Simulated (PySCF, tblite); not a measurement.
# C2HBrF2: metal-cation adducts

What do calculations give for the metal-cation adducts of C2HBrF2 (`FC(F)=CBr`)?

Computed with tblite 0.8.0 and PySCF 2.14.0 and routines of our own; the level stands in each step. Atoms count from 0.

## Step 1: The starting structure

6 atoms, charge 0, multiplicity 1; geometry from: start built from the parent or by distance geometry.

## Step 2: Relaxing the molecule with GFN2-xTB

Job settings and geometry (Å):

```
{"job": {"kind": "relax", "xc": "GFN2-xTB", "basis": "xTB"}, "charge": 0, "multiplicity": 1}
F     -0.605800     1.299400     0.901900
C     -0.683900     0.239000     0.026400
F     -1.825000    -0.191000    -0.503200
C      0.493800    -0.346200    -0.207600
Br     2.132100     0.220000     0.607200
H      0.495000    -1.217300    -0.867800
```

Command:

```bash
OMP_NUM_THREADS=1 python redox_run.py task.json out
```

This one command runs all jobs of the session in turn.

The log of the run:

```text
step      E/eV     max force
  0    -497.60082    2.173
  1    -497.73965    1.446
  2    -497.86249    1.520
  3    -497.90325    1.034
  4    -497.92182    0.398
  5    -497.92953    0.300
  6    -497.93397    0.198
  7    -497.93569    0.169
  8    -497.93735    0.146
  9    -497.93877    0.148
 10    -497.93971    0.101
 11    -497.94007    0.059
 12    -497.94027    0.050
 13    -497.94055    0.069
 14    -497.94089    0.076
 15    -497.94118    0.061
 16    -497.94134    0.037
 17    -497.94145    0.047
 18    -497.94152    0.042
 19    -497.94155    0.018
 20    -497.94155    0.003
```

Relaxation path:

| step | energy from step 0 (eV) | largest force (eV/Å) |
| --- | --- | --- |
| 0 | 0.0000 | 2.1726 |
| 1 | -0.1388 | 1.4464 |
| 2 | -0.2617 | 1.5198 |
| 3 | -0.3024 | 1.0338 |
| 4 | -0.3210 | 0.3981 |
| 5 | -0.3287 | 0.3000 |
| 6 | -0.3331 | 0.1978 |
| 7 | -0.3349 | 0.1693 |
| 8 | -0.3365 | 0.1456 |
| 9 | -0.3379 | 0.1478 |
| 10 | -0.3389 | 0.1010 |
| 11 | -0.3392 | 0.0588 |
| 12 | -0.3394 | 0.0505 |
| 13 | -0.3397 | 0.0692 |
| 14 | -0.3401 | 0.0760 |
| 15 | -0.3404 | 0.0605 |
| 16 | -0.3405 | 0.0372 |
| 17 | -0.3406 | 0.0468 |
| 18 | -0.3407 | 0.0420 |
| 19 | -0.3407 | 0.0184 |
| 20 | -0.3407 | 0.0032 |

Close pairs (by a distance rule), those that changed most:

| bond | before (Å) | after (Å) | change (Å) |
| --- | --- | --- | --- |
| F0–C1 | 1.377 | 1.318 | -0.059 |
| C3–Br4 | 1.915 | 1.873 | -0.042 |
| C3–H5 | 1.093 | 1.076 | -0.017 |
| C1–C3 | 1.336 | 1.322 | -0.014 |
| C1–F2 | 1.329 | 1.325 | -0.004 |

The end geometry stands in the next job.

## Step 3: Harmonic vibrations with GFN2-xTB

Job settings and geometry (Å):

```
{"job": {"kind": "ir", "xc": "GFN2-xTB", "basis": "xTB"}, "charge": 0, "multiplicity": 1}
F     -0.781724     1.291706     0.860334
C     -0.623952     0.251109     0.066611
F     -1.786891    -0.113082    -0.454402
C      0.511463    -0.370768    -0.199695
Br     2.144740     0.162117     0.547467
H      0.542609    -1.217101    -0.863465
```

The log of the run:

```text
mode    cm-1     km/mol
  1     137.5      5.14
  2     206.3      8.36
  3     337.6      9.31
  4     493.5     23.43
  5     495.5      9.74
  6     724.3      4.12
  7     746.0     16.25
  8     930.7     96.65
  9    1122.1    144.27
 10    1226.7    108.48
 11    1732.0    141.80
 12    3118.9     14.88
ZPE 67.416  H(298)-E 83.461  G(298)-E -11.572 kJ/mol  S 318.74 J/(mol K)
```

Which atoms move in the most intense modes:

| cm⁻¹ | km/mol | atoms |
| --- | --- | --- |
| 494 | 23.4 | C1 80 %, C3 10 % |
| 496 | 9.7 | F2 40 %, F0 31 %, C1 14 %, C3 12 % |
| 746 | 16.2 | H5 85 %, C3 13 % |
| 931 | 96.7 | F0 33 %, C3 27 %, F2 19 %, H5 13 % |
| 1122 | 144.3 | H5 54 %, C1 22 %, F2 14 % |
| 1227 | 108.5 | C1 54 %, H5 25 %, F0 10 % |
| 1732 | 141.8 | C1 60 %, C3 36 % |
| 3119 | 14.9 | H5 92 % |

## Step 4: Relaxing the molecule at PBE0-D3(BJ)/def2-SVP

Settings changed since step 3:

```diff
@@ -1,2 +1,2 @@
-{"job": {"kind": "ir", "xc": "GFN2-xTB", "basis": "xTB"}, "charge": 0, "multiplicity": 1}
+{"job": {"xc": "PBE0", "basis": "def2-SVP", "d3": "d3bj", "grid": 1, "kind": "geom"}, "charge": 0, "multiplicity": 1}
 F     -0.781724     1.291706     0.860334
```

The log of the run:

```text
step   0  E = -2849.52056068  max force = 0.023987
step   1  E = -2849.51763682  max force = 0.019613
step   2  E = -2849.51961049  max force = 0.018361
step   3  E = -2849.52092481  max force = 0.008900
step   4  E = -2849.52105141  max force = 0.005584
step   5  E = -2849.52124563  max force = 0.001976
step   6  E = -2849.52126600  max force = 0.000382
step   7  E = -2849.52126743  max force = 0.000124
optimisation converged
```

It took 42 s on 1 thread of Arm Neoverse N1, shared host.

Relaxation path: (the energy doesn't fall at every step)

| step | energy from step 0 (eV) | largest force component (eV/Å) |
| --- | --- | --- |
| 0 | 0.0000 | 1.2335 |
| 1 | 0.0796 | 1.0085 |
| 2 | 0.0259 | 0.9442 |
| 3 | -0.0099 | 0.4577 |
| 4 | -0.0134 | 0.2871 |
| 5 | -0.0186 | 0.1016 |
| 6 | -0.0192 | 0.0196 |
| 7 | -0.0192 | 0.0064 |

Distances of close pairs at the start and the end, largest changes first:

| bond | before (Å) | after (Å) | change (Å) |
| --- | --- | --- | --- |
| C1–F2 | 1.325 | 1.309 | -0.017 |
| F0–C1 | 1.318 | 1.303 | -0.015 |
| C3–H5 | 1.076 | 1.089 | +0.013 |
| C3–Br4 | 1.873 | 1.863 | -0.010 |
| C1–C3 | 1.322 | 1.330 | +0.008 |

The end geometry stands in the next job.

| at the end point | value |
| --- | --- |
| point group (found at 0.08 Å tolerance) | Cs |
| rotational constants (GHz, main isotopes) | 10.797, 1.449, 1.277 |
| dipole moment (D) | 0.85 |

## Step 5: Single point (C2HBrF2): wB97X-D3(BJ)/def2-TZVP

Geometry: PBE0-D3(BJ)/def2-SVP.

Job settings and geometry (Å):

```
{"job": {"kind": "sp", "xc": "wB97X", "basis": "def2-TZVP", "d3": "d3bj", "grid": 2}, "charge": 0, "multiplicity": 1}
F     -0.120383     1.391762     1.007922
C     -0.488452     0.417984     0.223828
F     -1.781980     0.432222     0.026647
C      0.321276    -0.486786    -0.318351
Br     2.160488    -0.489057    -0.021724
H     -0.084808    -1.264360    -0.963364
```

The log of the run:

```text
coarse grid: 30768 points
cycle   1  E = -2850.5884060560  dE = -1.303e-01  |g| = 7.575e-01  |ddm| = 2.244e+00
cycle   2  E = -2850.6011251900  dE = -1.272e-02  |g| = 7.752e-01  |ddm| = 7.384e-01
cycle   3  E = -2850.6903681870  dE = -8.924e-02  |g| = 7.839e-02  |ddm| = 3.333e-01
cycle   4  E = -2850.6911568455  dE = -7.887e-04  |g| = 2.209e-02  |ddm| = 5.065e-02
cycle   5  E = -2850.6912716516  dE = -1.148e-04  |g| = 7.170e-03  |ddm| = 2.529e-02
cycle   6  E = -2850.6912854004  dE = -1.375e-05  |g| = 2.623e-03  |ddm| = 7.600e-03
cycle   7  E = -2850.6912878972  dE = -2.497e-06  |g| = 7.843e-04  |ddm| = 3.742e-03
final grid: 64072 points
cycle   8  E = -2850.6913140400  dE = -1.758e-07  |g| = 6.075e-04  |ddm| = 1.402e-03
cycle   9  E = -2850.6913140555  dE = -1.543e-08  |g| = 6.726e-04  |ddm| = 8.718e-04
cycle  10  E = -2850.6913141494  dE = -9.393e-08  |g| = 6.081e-05  |ddm| = 3.879e-04
cycle  11  E = -2850.6913141520  dE = -2.560e-09  |g| = 3.987e-05  |ddm| = 1.451e-04
converged SCF energy = -2850.6913141520
```

It took 13 s on 1 thread of Arm Neoverse N1, shared host.

## Step 6: Optimising the geometry with GFN2-xTB

This step treats C₂HBrF₂Mg (+2), `FC(F)=CBr.[Mg+2]`.

Job settings and geometry (Å):

```
{"job": {"kind": "relax", "xc": "GFN2-xTB", "basis": "xTB"}, "charge": 2, "multiplicity": 1}
F     -0.104100     1.385600     1.002600
C     -0.499200     0.426600     0.200800
F     -1.764500     0.424600     0.029800
C      0.318800    -0.472200    -0.339000
Br     2.157300    -0.492900    -0.010400
H     -0.095800    -1.266100    -0.972100
Mg     0.841700     0.783000    -2.112900
```

The log of the run:

```text
step      E/eV     max force
  0    -480.09130    3.482
  1    -480.21443    1.324
  2    -480.27854    0.999
  3    -480.40225    0.753
  4    -480.43397    0.725
  5    -480.49387    0.921
  6    -480.57996    1.018
  7    -480.65444    0.853
  8    -480.70096    0.686
  9    -480.73400    0.465
 10    -480.76039    0.397
 11    -480.77097    0.418
 12    -480.78687    0.352
 13    -480.79561    0.333
 14    -480.80887    0.362
 15    -480.82604    0.485
 16    -480.85513    0.421
 17    -480.90713    0.913
 18    -480.85515    0.418
 19    -480.83288    0.391
 20    -480.87247    0.462
 21    -480.97997    1.434
 22    -480.87680    0.448
 23    -480.86984    0.378
 24    -480.93660    1.194
 25    -480.87209    0.345
 26    -480.86766    0.354
 27    -480.89498    0.816
 28    -480.86872    0.346
 29    -480.86278    0.366
 30    -480.87902    0.442
 31    -480.99745    1.553
 32    -480.88108    0.454
 33    -480.88074    0.429
 34    -480.88050    0.381
 35    -480.88074    0.430
 36    -480.88075    0.430
 37    -480.94181    1.359
 38    -480.88102    0.424
 39    -480.88129    0.420
 40    -480.88443    0.425
 41    -480.88411    0.378
 42    -480.88435    0.419
 43    -480.88429    0.413
 44    -480.88497    0.460
 45    -480.88598    0.509
 46    -480.88891    0.673
 47    -480.89277    0.671
 48    -480.91680    0.823
 49    -480.99270    1.502
 50    -480.90272    1.141
 51    -481.00056    1.459
 52    -481.02889    1.894
 53    -481.01522    1.870
 54    -481.01404    1.884
 55    -481.00978    1.879
 56    -481.01270    1.883
 57    -481.01159    1.882
 58    -481.01991    1.890
 59    -481.03138    1.895
 60    -481.07330    1.975
 61    -481.15916    2.168
 62    -481.29532    2.581
 63    -481.40569    2.097
 64    -481.51011    0.833
 65    -481.53298    0.693
 66    -481.54986    0.694
 67    -481.58414    0.546
 68    -481.60453    0.621
 69    -481.61619    0.613
 70    -481.64042    0.713
 71    -481.66774    0.824
 72    -481.68877    0.792
 73    -481.70423    0.658
 74    -481.71940    0.344
 75    -481.73175    0.415
 76    -481.74580    0.607
 77    -481.76090    0.518
 78    -481.78330    0.748
 79    -481.81088    0.667
 80    -481.84761    0.516
 81    -481.86829    0.451
 82    -481.89016    0.357
 83    -481.89730    0.251
 84    -481.90190    0.200
 85    -481.90431    0.151
 86    -481.90688    0.143
 87    -481.90987    0.152
 88    -481.91207    0.123
 89    -481.91290    0.082
 90    -481.91314    0.038
 91    -481.91326    0.029
 92    -481.91333    0.021
 93    -481.91336    0.020
 94    -481.91337    0.012
 95    -481.91338    0.006
```

Relaxation path: (not every step is listed) (the energy doesn't fall at every step)

| step | energy from step 0 (eV) | largest force (eV/Å) |
| --- | --- | --- |
| 0 | 0.0000 | 3.4818 |
| 1 | -0.1231 | 1.3240 |
| 2 | -0.1872 | 0.9988 |
| 3 | -0.3109 | 0.7527 |
| 4 | -0.3427 | 0.7255 |
| 5 | -0.4026 | 0.9206 |
| 6 | -0.4887 | 1.0184 |
| 7 | -0.5631 | 0.8532 |
| 8 | -0.6097 | 0.6863 |
| 16 | -0.7638 | 0.4214 |
| 24 | -0.8453 | 1.1942 |
| 32 | -0.7898 | 0.4539 |
| 40 | -0.7931 | 0.4247 |
| 48 | -0.8255 | 0.8228 |
| 56 | -0.9214 | 1.8825 |
| 64 | -1.4188 | 0.8330 |
| 72 | -1.5975 | 0.7924 |
| 80 | -1.7563 | 0.5163 |
| 88 | -1.8208 | 0.1226 |
| 90 | -1.8218 | 0.0377 |
| 91 | -1.8220 | 0.0289 |
| 92 | -1.8220 | 0.0211 |
| 93 | -1.8221 | 0.0199 |
| 94 | -1.8221 | 0.0121 |
| 95 | -1.8221 | 0.0057 |

Distances of close pairs at the start and the end, largest changes first:

| bond | before (Å) | after (Å) | change (Å) |
| --- | --- | --- | --- |
| F0–Mg6 | 3.311 | 2.228 | -1.083 |
| C3–Mg6 | 2.235 | 3.270 | +1.035 |
| Br4–Mg6 | 2.789 | 2.457 | -0.332 |
| F0–C1 | 1.311 | 1.379 | +0.068 |
| C3–Br4 | 1.868 | 1.921 | +0.053 |
| C1–F2 | 1.277 | 1.262 | -0.015 |
| C1–C3 | 1.330 | 1.339 | +0.009 |
| C3–H5 | 1.097 | 1.102 | +0.005 |

The next job starts from the end point, and lists it.

## Step 7: Vibrational analysis with GFN2-xTB

Job settings and geometry (Å):

```
{"job": {"kind": "ir", "xc": "GFN2-xTB", "basis": "xTB"}, "charge": 2, "multiplicity": 1}
F      0.027733     1.536863    -0.026447
C     -0.618078     0.323252     0.085232
F     -1.820050     0.474246     0.439559
C      0.024046    -0.796403    -0.269937
Br     1.865586    -0.669448    -0.802164
H     -0.425861    -1.802072    -0.264661
Mg     1.800737     1.722276    -1.362687
```

The log of the run:

```text
mode    cm-1     km/mol
  1      67.4     15.38
  2     112.1     25.09
  3     200.1     10.03
  4     212.4      8.99
  5     232.7      6.07
  6     332.1      5.69
  7     486.9     21.31
  8     530.4     25.02
  9     646.3     13.33
 10     721.9     68.21
 11     793.2     68.61
 12    1061.3      5.90
 13    1192.8     29.74
 14    1650.2    452.97
 15    2831.6    279.85
ZPE 66.221  H(298)-E 87.457  G(298)-E -19.656 kJ/mol  S 359.26 J/(mol K)
```

Which atoms move in the most intense modes:

| cm⁻¹ | km/mol | atoms |
| --- | --- | --- |
| 112 | 25.1 | Mg6 51 %, F0 25 %, F2 18 % |
| 487 | 21.3 | F0 37 %, F2 35 %, C1 15 %, C3 11 % |
| 530 | 25.0 | C1 70 %, C3 11 %, F0 10 % |
| 722 | 68.2 | H5 77 %, C3 21 % |
| 793 | 68.6 | F0 40 %, C1 26 %, C3 14 %, H5 12 % |
| 1193 | 29.7 | C1 43 %, F2 30 %, C3 26 % |
| 1650 | 453.0 | C1 66 %, C3 25 % |
| 2832 | 279.9 | H5 92 % |

## Step 8: Optimising the geometry at PBE0-D3(BJ)/def2-SVP

This step treats C₂HBrF₂Mg (+2), `FC(F)=CBr.[Mg+2]`.

Settings changed since step 7:

```diff
@@ -1,2 +1,2 @@
-{"job": {"kind": "ir", "xc": "GFN2-xTB", "basis": "xTB"}, "charge": 2, "multiplicity": 1}
+{"job": {"xc": "PBE0", "basis": "def2-SVP", "d3": "d3bj", "grid": 1, "kind": "geom"}, "charge": 2, "multiplicity": 1}
 F      0.027733     1.536863    -0.026447
```

The log of the run:

```text
step   0  E = -3048.71419777  max force = 0.017716
step   1  E = -3048.71985414  max force = 0.011110
step   2  E = -3048.72056680  max force = 0.003148
step   3  E = -3048.72129439  max force = 0.003975
step   4  E = -3048.72144275  max force = 0.005723
step   5  E = -3048.72159219  max force = 0.001952
step   6  E = -3048.72162164  max force = 0.000604
step   7  E = -3048.72163645  max force = 0.000510
step   8  E = -3048.72165339  max force = 0.000897
step   9  E = -3048.72168105  max force = 0.001239
step  10  E = -3048.72161715  max force = 0.002418
step  11  E = -3048.72167526  max force = 0.001836
step  12  E = -3048.72170759  max force = 0.001019
step  13  E = -3048.72173270  max force = 0.000478
step  14  E = -3048.72174345  max force = 0.000378
optimisation converged
```

Run time: 2.2 min. Hardware: 1 thread of Arm Neoverse N1, shared host.

Step by step: (the energy doesn't fall at every step)

| step | energy from step 0 (eV) | largest force component (eV/Å) |
| --- | --- | --- |
| 0 | 0.0000 | 0.9110 |
| 1 | -0.1539 | 0.5713 |
| 2 | -0.1733 | 0.1619 |
| 3 | -0.1931 | 0.2044 |
| 4 | -0.1971 | 0.2943 |
| 5 | -0.2012 | 0.1004 |
| 6 | -0.2020 | 0.0311 |
| 7 | -0.2024 | 0.0262 |
| 8 | -0.2029 | 0.0461 |
| 9 | -0.2036 | 0.0637 |
| 10 | -0.2019 | 0.1243 |
| 11 | -0.2035 | 0.0944 |
| 12 | -0.2044 | 0.0524 |
| 13 | -0.2050 | 0.0246 |
| 14 | -0.2053 | 0.0194 |

Distances of close pairs at the start and the end, largest changes first:

| bond | before (Å) | after (Å) | change (Å) |
| --- | --- | --- | --- |
| F0–Mg6 | 2.228 | 1.985 | -0.243 |
| Br4–Mg6 | 2.457 | 2.570 | +0.112 |
| F0–C1 | 1.379 | 1.415 | +0.036 |
| C3–Br4 | 1.921 | 1.896 | -0.025 |
| C1–C3 | 1.339 | 1.324 | -0.015 |
| C1–F2 | 1.262 | 1.254 | -0.008 |
| C3–H5 | 1.102 | 1.096 | -0.005 |

The end geometry stands in the next job.

| at the end point | value |
| --- | --- |
| point group (found at 0.08 Å tolerance) | Cs |
| rotational constants (GHz, main isotopes) | 3.188, 1.459, 1.001 |

## Step 9: Single point (C2HBrF2Mg (+2)): wB97X-D3(BJ)/def2-TZVP

Geometry: PBE0-D3(BJ)/def2-SVP.

Job settings and geometry (Å):

```
{"job": {"kind": "sp", "xc": "wB97X", "basis": "def2-TZVP", "d3": "d3bj", "grid": 2}, "charge": 2, "multiplicity": 1}
F      0.129846     1.557919    -0.354240
C     -0.621885     0.396208    -0.059131
F     -1.765840     0.726933     0.334597
C     -0.051821    -0.786190    -0.229208
Br     1.728489    -0.963115    -0.856063
H     -0.567463    -1.731383    -0.022139
Mg     2.001478     1.587256    -1.013910
```

The log of the run:

```text
coarse grid: 37000 points
cycle   1  E = -3049.9318762158  dE =  9.072e-01  |g| = 8.423e-01  |ddm| = 2.696e+00
cycle   2  E = -3049.9926598969  dE = -6.078e-02  |g| = 7.937e-01  |ddm| = 9.869e-01
cycle   3  E = -3050.0851597512  dE = -9.250e-02  |g| = 1.229e-01  |ddm| = 3.677e-01
cycle   4  E = -3050.0873603847  dE = -2.201e-03  |g| = 3.696e-02  |ddm| = 8.359e-02
cycle   5  E = -3050.0876868480  dE = -3.265e-04  |g| = 1.053e-02  |ddm| = 4.139e-02
cycle   6  E = -3050.0877201287  dE = -3.328e-05  |g| = 4.500e-03  |ddm| = 1.178e-02
cycle   7  E = -3050.0877283910  dE = -8.262e-06  |g| = 1.749e-03  |ddm| = 5.665e-03
final grid: 75600 points
cycle   8  E = -3050.0876341436  dE = -1.355e-06  |g| = 1.437e-03  |ddm| = 3.348e-03
cycle   9  E = -3050.0876343027  dE = -1.591e-07  |g| = 1.607e-03  |ddm| = 1.711e-03
cycle  10  E = -3050.0876347285  dE = -4.258e-07  |g| = 1.616e-04  |ddm| = 7.706e-04
cycle  11  E = -3050.0876347565  dE = -2.801e-08  |g| = 1.103e-04  |ddm| = 4.955e-04
cycle  12  E = -3050.0876347603  dE = -3.778e-09  |g| = 1.926e-05  |ddm| = 1.733e-04
converged SCF energy = -3050.0876347603
```

It took 23 s on 1 thread of Arm Neoverse N1, shared host.

[end of part 1 of 4]
